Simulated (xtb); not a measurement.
# AlB2SiH4Cl (SMILES [SiH3][B]1[AlH][B]1Cl), step by step

We compute an optimisation with harmonic vibrations (singlet AlB2SiH4Cl, GFN1-xTB), then the energy (doublet AlB2SiH4Cl−, GFN1-xTB), then an optimisation with harmonic vibrations (doublet AlB2SiH4Cl−, GFN1-xTB), then a single-point energy (singlet AlB2SiH4Cl, GFN1-xTB), then charged excitations (singlet AlB2SiH4Cl, GFN2-xTB) of AlB2ClH4Si. 

The results are computed with xtb 6.7.1 later snapshot.

### 1 Starting point

AlB2SiH4Cl has 9 atoms, charge 0, and is taken as a singlet. SMILES: `[SiH3][B]1[AlH][B]1Cl`. Geometry: a GFN2-xTB relaxation, a rough one for these elements and not checked as a minimum. The run starts from this shape.

Bond lengths: Si1–B2 1.956 Å, B2–Al3 2.016 Å, B2–B4 1.494 Å, B4–Cl5 1.716 Å, Si1–H6 1.484 Å, Si1–H7 1.488 Å, Si1–H8 1.476 Å, Al3–H9 1.625 Å. Some angles: Si1–B2–Al3 116.6°, Si1–B2–B4 163.6°, Al3–B2–B4 76.0°, B2–B4–Cl5 173.6°, B2–Si1–H6 115.6°, B2–Si1–H7 114.2°, B2–Si1–H8 114.9°, B2–Al3–H9 170.2°, H6–Si1–H7 102.4°, H6–Si1–H8 103.9°.

### 2 An optimisation with harmonic vibrations at GFN1-xTB (ALPB benzaldehyde) (run 1)

Contents of geom.xyz:

```xyz
9
AlB2ClH4Si
Si    -0.84579000    -1.15420000    -0.91752000
B      0.09949000     0.45296000    -0.32679000
Al     0.98515000     0.36397000     1.48179000
B      0.47748000     1.86961000    -0.03924000
Cl     1.05202000     3.47387000     0.16352000
H     -2.16741000    -1.38862000    -0.28465000
H     -0.12598000    -2.42562000    -0.63396000
H     -1.12994000    -1.21000000    -2.36480000
H      1.65500000     0.01802000     2.92165000
```

Command:

```
$ xtb geom.xyz --ohess tight --gfn 1 --alpb benzaldehyde -P 1 > out.txt
```

What it wrote:

```text
[...]
      * Solvation model:               ALPB
        Solvent                        benzaldehyde
[...]
        Solvent mass                       1.0612E+02 g/mol
[...]
          :  # basis functions                  46          :
[...]
          :  # electrons                        24          :
[...]
          :  Hamiltonian                  GFN1-xTB          :
[...]
          :  net charge                          0          :
          :  unpaired electrons                  0          :
[...]
         ::                     SUMMARY                     ::
         :::::::::::::::::::::::::::::::::::::::::::::::::::::
         :: total energy             -12.371794397255 Eh    ::
         :: w/o Gsasa/hb/shift       -12.364505310970 Eh    ::
         :: gradient norm              0.000193532629 Eh/a0 ::
         :: HOMO-LUMO gap              2.752076353480 eV    ::
         ::.................................................::
         :: SCC energy               -12.463010762006 Eh    ::
         :: -> electrostatic           0.010145575275 Eh    ::
         :: -> Gsolv                  -0.008113865318 Eh    ::
         ::    -> Gelec               -0.000824779033 Eh    ::
         ::    -> Gsasa               -0.013924868152 Eh    ::
         ::    -> Ghb                 -0.000012163831 Eh    ::
         ::    -> Gshift               0.006647945698 Eh    ::
         :: repulsion energy           0.094644637747 Eh    ::
         :: dispersion energy         -0.003428272995 Eh    ::
         :: halogen bond corr.         0.000000000000 Eh    ::
[...]
          | TOTAL ENERGY              -12.371794390226 Eh   |
          | TOTAL ENTHALPY            -12.325468288723 Eh   |
          | TOTAL FREE ENERGY         -12.368217026593 Eh   |
          | GRADIENT NORM               0.000193534510 Eh/α |
[...]
```

Standard error:

```text
normal termination of xtb
```

It also wrote xtbopt.xyz:

```text
9
 energy: -12.371794397255 gnorm: 0.000193532629 xtb: 6.7.1
Si          -0.87818986628059       -1.20640673785124       -1.00196160736510
B            0.42201802791576        0.19995545044046       -0.55994621806015
Al           1.01413764302558        0.47874172982115        1.53509028833293
B            0.26198696916346        1.63826134976481       -0.10366077251808
Cl           1.11688333863845        2.97723802030180        0.74992465547464
H           -2.15074171850591       -1.28392055770684       -0.27799779929185
H           -0.29931318045033       -2.54446809396338       -0.84855298151847
H           -1.26017784079236       -1.11508298196110       -2.40919464665502
H            1.77341662723359        0.85567182104955        2.91629908154878
```

It took 1.1 s on 1 thread of Arm Neoverse N1, shared host.

### 3 The doublet anion: a single-point energy at GFN1-xTB (ALPB benzaldehyde) (run 2)

Contents of .CHRG:

```
-1
```

Contents of .UHF:

```
1
```

Contents of input.xyz:

```xyz
9

Si    -0.878180    -1.206410    -1.001967
B      0.422019     0.199959    -0.559944
Al     1.014130     0.478744     1.535095
B      0.261979     1.638263    -0.103657
Cl     1.116865     2.977243     0.749934
H     -2.150734    -1.283931    -0.278008
H     -0.299297    -2.544468    -0.848558
H     -1.260164    -1.115085    -2.409201
H      1.773402     0.855676     2.916307
```

Command:

```
$ xtb input.xyz --sp --gfn 1 --alpb benzaldehyde -P 1 > out.txt 2> xtb.err
```

What it wrote:

```text
[...]
      * Solvation model:               ALPB
        Solvent                        benzaldehyde
[...]
        Solvent mass                       1.0612E+02 g/mol
[...]
          :  # basis functions                  46          :
[...]
          :  # electrons                        25          :
[...]
          :  Hamiltonian                  GFN1-xTB          :
[...]
          :  net charge                         -1          :
          :  unpaired electrons                  1          :
[...]
         ::                     SUMMARY                     ::
         :::::::::::::::::::::::::::::::::::::::::::::::::::::
         :: total energy             -12.614017563538 Eh    ::
         :: w/o Gsasa/hb/shift       -12.606544325567 Eh    ::
         :: gradient norm              0.093570793915 Eh/a0 ::
         :: HOMO-LUMO gap              0.642468883380 eV    ::
         ::.................................................::
         :: SCC energy               -12.705233969311 Eh    ::
         :: -> electrostatic           0.089591361523 Eh    ::
         :: -> Gsolv                  -0.064909685327 Eh    ::
         ::    -> Gelec               -0.057436447355 Eh    ::
         ::    -> Gsasa               -0.013924868281 Eh    ::
         ::    -> Ghb                 -0.000196315388 Eh    ::
         ::    -> Gshift               0.006647945698 Eh    ::
         :: repulsion energy           0.094644678614 Eh    ::
         :: dispersion energy         -0.003428272841 Eh    ::
         :: halogen bond corr.         0.000000000000 Eh    ::
[...]
          | TOTAL ENERGY              -12.614017563538 Eh   |
          | GRADIENT NORM               0.093570793915 Eh/α |
          | HOMO-LUMO GAP               0.642468883380 eV   |
           -------------------------------------------------
[...]
```

Standard error:

```text
normal termination of xtb
```

It took 0.038 s on 1 thread of Arm Neoverse N1, shared host.

### 4 The doublet anion: an optimisation with harmonic vibrations at GFN1-xTB (ALPB benzaldehyde) (run 3)

Contents of mol.xyz:

```xyz
9

Si    -0.87818    -1.20641    -1.00197
B      0.42202     0.19996    -0.55994
Al     1.01413     0.47874     1.53510
B      0.26198     1.63826    -0.10366
Cl     1.11686     2.97724     0.74993
H     -2.15073    -1.28393    -0.27801
H     -0.29930    -2.54447    -0.84856
H     -1.26016    -1.11509    -2.40920
H      1.77340     0.85568     2.91631
```

Command:

```
$ xtb mol.xyz --alpb benzaldehyde --chrg -1 --uhf 1 --ohess tight --gfn1 | tee xtb.out
```

What it wrote:

```text
[...]
      * Solvation model:               ALPB
        Solvent                        benzaldehyde
[...]
        Solvent mass                       1.0612E+02 g/mol
[...]
          :  # basis functions                  46          :
[...]
          :  # electrons                        25          :
[...]
          :  Hamiltonian                  GFN1-xTB          :
[...]
          :  net charge                         -1          :
          :  unpaired electrons                  1          :
[...]
         ::                     SUMMARY                     ::
         :::::::::::::::::::::::::::::::::::::::::::::::::::::
         :: total energy             -12.668950996730 Eh    ::
         :: w/o Gsasa/hb/shift       -12.660390900496 Eh    ::
         :: gradient norm              0.000118884849 Eh/a0 ::
         :: HOMO-LUMO gap              2.722692815816 eV    ::
         ::.................................................::
         :: SCC energy               -12.761486797295 Eh    ::
         :: -> electrostatic           0.087375944039 Eh    ::
         :: -> Gsolv                  -0.065845291804 Eh    ::
         ::    -> Gelec               -0.057285195570 Eh    ::
         ::    -> Gsasa               -0.014791795044 Eh    ::
         ::    -> Ghb                 -0.000416246888 Eh    ::
         ::    -> Gshift               0.006647945698 Eh    ::
         :: repulsion energy           0.096279202136 Eh    ::
         :: dispersion energy         -0.003743401572 Eh    ::
         :: halogen bond corr.         0.000000000000 Eh    ::
[...]
          | TOTAL ENERGY              -12.668950997400 Eh   |
          | TOTAL ENTHALPY            -12.623352757108 Eh   |
          | TOTAL FREE ENERGY         -12.669218472245 Eh   |
          | GRADIENT NORM               0.000118887249 Eh/α |
[...]
```

Standard error:

```text
normal termination of xtb
```

It also wrote xtbopt.xyz:

```text
9
 energy: -12.668950996730 gnorm: 0.000118884849 xtb: 6.7.1
Si          -1.03298586802168       -1.30574537834015       -1.27623056471992
B            0.40503326374756       -0.23338967726147       -0.60379826184159
Al           1.03590187946825        0.90284050450987        2.38923429459255
B            0.49544983455650        1.07695193510166        0.06781477148020
Cl           1.51404316807471        2.57827302220667        0.50892491666775
H           -2.08077940010912       -1.74919742489137       -0.35430047689553
H           -0.56854381963319       -2.57276528936461       -1.84518932438727
H           -1.80585357832885       -0.73847246658367       -2.38201962057347
H            2.03775452014096        2.04148477451871        3.49556426564202
```

Run time: 1.3 s. Hardware: 1 thread of Arm Neoverse N1, shared host.

### 5 The energy at GFN1-xTB (ALPB benzaldehyde) (run 4)

Contents of xtb.inp:

```
$chrg 0
$spin 0
$end
```

Contents of input.xyz:

```xyz
9

Si    -1.032975    -1.305749    -1.276236
B      0.405037    -0.233387    -0.603797
Al     1.035889     0.902842     2.389239
B      0.495444     1.076954     0.067818
Cl     1.514028     2.578280     0.508935
H     -2.080769    -1.749208    -0.354311
H     -0.568524    -2.572765    -1.845196
H     -1.805841    -0.738478    -2.382027
H      2.037732     2.041489     3.495575
```

Command:

```
$ xtb input.xyz -I xtb.inp --scc --alpb benzaldehyde --gfn 1 | tee xtb.out
```

What it wrote:

```text
[...]
      * Solvation model:               ALPB
        Solvent                        benzaldehyde
[...]
        Solvent mass                       1.0612E+02 g/mol
[...]
          :  # basis functions                  46          :
[...]
          :  # electrons                        24          :
[...]
          :  Hamiltonian                  GFN1-xTB          :
[...]
          :  net charge                          0          :
          :  unpaired electrons                  0          :
[...]
         ::                     SUMMARY                     ::
         :::::::::::::::::::::::::::::::::::::::::::::::::::::
         :: total energy             -12.341879554415 Eh    ::
         :: w/o Gsasa/hb/shift       -12.333656625500 Eh    ::
         :: gradient norm              0.055190615610 Eh/a0 ::
         :: HOMO-LUMO gap              0.721731883320 eV    ::
         ::.................................................::
         :: SCC energy               -12.434415404720 Eh    ::
         :: -> electrostatic           0.010013428822 Eh    ::
         :: -> Gsolv                  -0.008733991945 Eh    ::
         ::    -> Gelec               -0.000511063030 Eh    ::
         ::    -> Gsasa               -0.014791793946 Eh    ::
         ::    -> Ghb                 -0.000079080667 Eh    ::
         ::    -> Gshift               0.006647945698 Eh    ::
         :: repulsion energy           0.096279251602 Eh    ::
         :: dispersion energy         -0.003743401298 Eh    ::
         :: halogen bond corr.         0.000000000000 Eh    ::
[...]
          | TOTAL ENERGY              -12.341879554415 Eh   |
          | GRADIENT NORM               0.055190615610 Eh/α |
          | HOMO-LUMO GAP               0.721731883320 eV   |
           -------------------------------------------------
[...]
```

Standard error:

```text
normal termination of xtb
```

Run time: 0.038 s. Hardware: 1 thread of Arm Neoverse N1, shared host.

### 6 Ionisation and attachment energies at GFN2-xTB (ALPB benzaldehyde) (run 5)

Contents of geom.xyz:

```xyz
9

Si    -0.87818000    -1.20641000    -1.00196700
B      0.42201900     0.19995900    -0.55994400
Al     1.01413000     0.47874400     1.53509500
B      0.26197900     1.63826300    -0.10365700
Cl     1.11686500     2.97724300     0.74993400
H     -2.15073400    -1.28393100    -0.27800800
H     -0.29929700    -2.54446800    -0.84855800
H     -1.26016400    -1.11508500    -2.40920100
H      1.77340200     0.85567600     2.91630700
```

Command:

```
$ xtb geom.xyz --chrg 0 --gfn 2 --alpb benzaldehyde --vipea -P 1 > xtb.out
```

What it wrote:

```text
[...]
      * Solvation model:               ALPB
        Solvent                        benzaldehyde
[...]
        Solvent mass                       1.0612E+02 g/mol
[...]
          :  # basis functions                  42          :
[...]
          :  # electrons                        24          :
[...]
          :  Hamiltonian                  GFN2-xTB          :
[...]
          :  net charge                          0          :
          :  unpaired electrons                  0          :
[...]
         ::                     SUMMARY                     ::
         :::::::::::::::::::::::::::::::::::::::::::::::::::::
         :: total energy             -11.767276381091 Eh    ::
         :: w/o Gsasa/hb/shift       -11.760166569086 Eh    ::
         :: gradient norm              0.047159262429 Eh/a0 ::
         :: HOMO-LUMO gap              1.635765124874 eV    ::
         ::.................................................::
         :: SCC energy               -11.840345368218 Eh    ::
         :: -> isotropic ES            0.046461637540 Eh    ::
         :: -> anisotropic ES          0.002336900833 Eh    ::
         :: -> anisotropic XC         -0.015612367415 Eh    ::
         :: -> dispersion             -0.005902250932 Eh    ::
         :: -> Gsolv                  -0.008104822083 Eh    ::
         ::    -> Gelec               -0.000995010078 Eh    ::
         ::    -> Gsasa               -0.008866186550 Eh    ::
         ::    -> Ghb                 -0.000504447623 Eh    ::
         ::    -> Gshift               0.002260822168 Eh    ::
[...]
          | TOTAL ENERGY              -11.980481225062 Eh   |
          | GRADIENT NORM               0.071228937209 Eh/α |
          | HOMO-LUMO GAP               0.718155068828 eV   |
           -------------------------------------------------
[...]
```

Standard error:

```text
normal termination of xtb
```

Wall time 0.072 s (1 thread of Arm Neoverse N1, shared host).

### 7 Outcome

| quantity | value |
| --- | --- |
| run 1, GFN1-xTB: total energy at the end | -12.37179 Eh |
| run 1, GFN1-xTB: dipole moment | 3.71 D |
| run 1, GFN1-xTB: HOMO energy | -10.37 eV |
| run 1, GFN1-xTB: LUMO energy | -7.62 eV |
| run 1, GFN1-xTB: HOMO–LUMO gap | 2.75 eV |
| run 1, GFN1-xTB: dispersion energy | -9.00 kJ/mol |
| run 1, GFN1-xTB: solvent term in the energy | -21.3 kJ/mol |
| run 1, GFN1-xTB: lowest harmonic wavenumber | 91 cm⁻¹ |
| run 1, GFN1-xTB: highest harmonic wavenumber | 2156 cm⁻¹ |
| run 1, GFN1-xTB: zero-point energy | 97.0 kJ/mol |
| doublet anion, run 2: total energy | -12.61402 Eh |
| doublet anion, run 2: HOMO energy (partly filled) | -5.60 eV |
| doublet anion, run 2: LUMO energy | -4.96 eV |
| doublet anion, run 2: dispersion energy | -9.00 kJ/mol |
| doublet anion, run 2: solvent term in the energy | -170.4 kJ/mol |
| doublet anion, run 3: total energy at the end | -12.66895 Eh |
| doublet anion, run 3: HOMO energy (partly filled) | -8.01 eV |
| doublet anion, run 3: LUMO energy | -5.28 eV |
| doublet anion, run 3: dispersion energy | -9.83 kJ/mol |
| doublet anion, run 3: solvent term in the energy | -172.9 kJ/mol |
| doublet anion, run 3: lowest harmonic wavenumber | 53 cm⁻¹ |
| doublet anion, run 3: highest harmonic wavenumber | 2141 cm⁻¹ |
| doublet anion, run 3: zero-point energy | 92.5 kJ/mol |
| run 4, GFN1-xTB: total energy | -12.34188 Eh |
| run 4, GFN1-xTB: dipole moment | 2.78 D |
| run 4, GFN1-xTB: HOMO energy | -10.55 eV |
| adiabatic electron affinity (to the doublet anion, no zero-point term) | 8.086 eV |

No empirical shift is applied, and without it xTB methods put this difference several eV too high. The adiabatic electron affinity (to the doublet anion, no zero-point term) is 8.09 eV (780 kJ/mol). All 21 modes (run 1, GFN1-xTB) are real, so the shape is a minimum at this level. Mulliken charges (run 1, GFN1-xTB) run from -0.20 on B2 to +0.30 on Al3. All 21 modes (doublet anion, run 3) are real, so the shape is a minimum at this level. Mulliken charges (run 4, GFN1-xTB) run from -0.15 on H9 to +0.24 on Al3.
